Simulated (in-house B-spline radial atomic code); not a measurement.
**Ar⁷⁺: parity violation, electron EDM and field shifts**

How strongly does Ar⁷⁺ (core [He] 2s2 2p6) respond to a weak charge, an electron EDM and a larger nucleus? Each constant is a sum over states, at Dirac-Hartree-Fock, with RPA, and on Brueckner orbitals.

Program: an in-house B-spline radial atomic code, version 1. Level of theory: Dirac-Hartree-Fock, RPA and Brueckner orbitals, sums over states, B-spline basis. These are calculated values, not measurements, unless marked.

## Step 1: The system

| Property | Result |
| --- | --- |
| element | argon (Z = 18) |
| charge | +7 |
| closed core | [He] 2s2 2p6 |
| nucleus | mass number 40, rms radius 3.427 fm |

## Step 2: The run

The run's settings:

```ini
basis_form = 2
Z = 18
core_configuration = [He] 2s2 2p6
rms_radius = 3.4274
mass_number = 40
speed_of_light = 137.035999084
box_radius = 8.75
lmax = 6
intervals = 62
virtual_cutoff = 648.0
```

Command:

```sh
python run_mb.py task.json out
```

Results of the run (chosen fields of its result record, rounded):

```text
{
  "status": "converged",
  "levels_used [hartree]": {
    "3s1/2": [-5.252239, -5.273003],
    "4s1/2": [-2.640731, -2.646795],
    "5s1/2": [-1.590236, -1.592887],
    "3p1/2": [-4.613628, -4.634505],
    "4p1/2": [-2.402157, -2.40874],
    "5p1/2": [-1.475919, -1.478921],
    "3p3/2": [-4.600966, -4.621636],
    "4p3/2": [-2.397426, -2.403962],
    "5p3/2": [-1.473633, -1.476616],
    "3d3/2": [-3.73596, -3.756442],
    "4d3/2": [-2.086597, -2.093204],
    "5d3/2": [-1.324847, -1.32791],
    "3d5/2": [-3.735191, -3.755584],
    "4d5/2": [-2.086203, -2.092774],
    "5d5/2": [-1.324629, -1.327675]
  },
  "lowest_core_excitation [hartree]": 9.3099
}
```

Run time: 6.3 s. Hardware: 1 thread of Arm Neoverse V2, shared host; peak memory 0.2 GiB.

Valence levels (eV):

```tsv
state	DHF	Brueckner	shift
3s1/2	-142.921	-143.486	-0.565
4s1/2	-71.8580	-72.0230	-0.165
5s1/2	-43.2725	-43.3447	-0.0721
3p1/2	-125.543	-126.111	-0.568
4p1/2	-65.3660	-65.5452	-0.179
5p1/2	-40.1618	-40.2435	-0.0817
3p3/2	-125.199	-125.761	-0.562
4p3/2	-65.2373	-65.4151	-0.178
5p3/2	-40.0996	-40.1808	-0.0812
```

## Step 3: Parity-violating amplitudes

The record's fields for this part:

```text
{
  "pnc": [
    ["4s1/2", "3s1/2", 0.00016522, 0.00017367, 0.00017511],
    ["3d3/2", "3s1/2", 0.00079115, 0.00085803, 0.00087021],
    ["4p1/2", "3p1/2", 0.00017476, 0.00018839, 0.00019166],
    ["3p3/2", "3p1/2", 0.00091351, 0.00098007, 0.0009935],
    ["5s1/2", "3s1/2", 7.1432e-05, 7.3714e-05, 7.4209e-05]
  ]
}
```

Size of E1 per unit weak charge (10⁻¹¹ e bohr):

```tsv
pair of states	DHF	RPA	Brueckner + RPA
4s1/2 – 3s1/2	0.0001652	0.0001737	0.0001751
3d3/2 – 3s1/2	0.0007912	0.0008580	0.0008702
4p1/2 – 3p1/2	0.0001748	0.0001884	0.0001917
3p3/2 – 3p1/2	0.0009135	0.0009801	0.0009935
5s1/2 – 3s1/2	7.143e-05	7.371e-05	7.421e-05
```

## Step 4: Electron EDM and scalar-pseudoscalar coupling

From the result record:

```text
{
  "edm": [
    ["3s1/2", 1.3801, 1.5066, 1.5295, -0.011699, -0.012732, -0.012924],
    ["4s1/2", 2.8387, 3.1292, 3.1678, -0.024066, -0.026437, -0.026759],
    ["3p1/2", -1.6021, -1.7465, -1.7707, 0.013578, 0.014756, 0.014959],
    ["4p1/2", -3.1404, -3.4602, -3.5005, 0.026623, 0.029232, 0.029568]
  ]
}
```

Enhancement factor of the electron EDM:

```tsv
state	DHF	RPA	Brueckner + RPA
3s1/2	1.380	1.507	1.530
4s1/2	2.839	3.129	3.168
3p1/2	-1.602	-1.746	-1.771
4p1/2	-3.140	-3.460	-3.501
```

## Step 5: Response to the nuclear radius

In the record:

```text
{
  "field_shift [state, GHz/fm^2 (three levels)]": [
    ["3s1/2", 2.2134, 2.1714, 2.2096],
    ["4s1/2", 0.79243, 0.77303, 0.78205],
    ["3p1/2", 0.0052859, -0.21764, -0.22155],
    ["4p1/2", 0.0020407, -0.080162, -0.081037],
    ["3p3/2", 3.0385e-07, -0.21965, -0.2236],
    ["4p3/2", 1.068e-07, -0.081125, -0.082015],
    ["3d3/2", -5.4691e-08, -0.07697, -0.078642],
    ["4d3/2", -3.198e-08, -0.034003, -0.03432],
    ["3d5/2", -5.467e-08, -0.076578, -0.078232],
    ["4d5/2", -3.197e-08, -0.033846, -0.034161]
  ]
}
```

Field-shift constants (GHz/fm²):

```tsv
state	DHF	RPA	Brueckner + RPA
3s1/2	2.213	2.171	2.210
4s1/2	0.7924	0.7730	0.7821
3p1/2	0.005286	-0.2176	-0.2215
4p1/2	0.002041	-0.08016	-0.08104
3p3/2	3.039e-07	-0.2197	-0.2236
4p3/2	1.068e-07	-0.08113	-0.08202
3d3/2	-5.469e-08	-0.07697	-0.07864
4d3/2	-3.198e-08	-0.03400	-0.03432
```

## Step 6: Results

| quantity | value |
| --- | --- |
| E1 (4s1/2 – 3s1/2) per unit weak charge | 0.0001751 × 10⁻¹¹ e bohr |
| EDM enhancement, 3s1/2 | 1.530 |
| atomic EDM per C_SP and nucleon, 3s1/2 | -0.01292 × 10⁻²⁰ e cm |
| field shift, 3s1/2 | 2.210 GHz/fm² |

For 4s1/2 – 3s1/2 core polarisation (RPA) moves the amplitude by +5.1 % and the Brueckner orbitals by a further +0.83 %. The EDM enhancement of 3s1/2 is 1.53, so in that state the EDM exceeds the electron's own. These effects come from s and p1/2 electrons at the nucleus and grow steeply with Z. 3p3/2 has no density at the nucleus, so its DHF field shift is near zero; the RPA value, -0.220 GHz/fm², comes from the core's response and has the opposite sign to that of the s states. Breit, QED, the neutron skin and higher orders are left out.
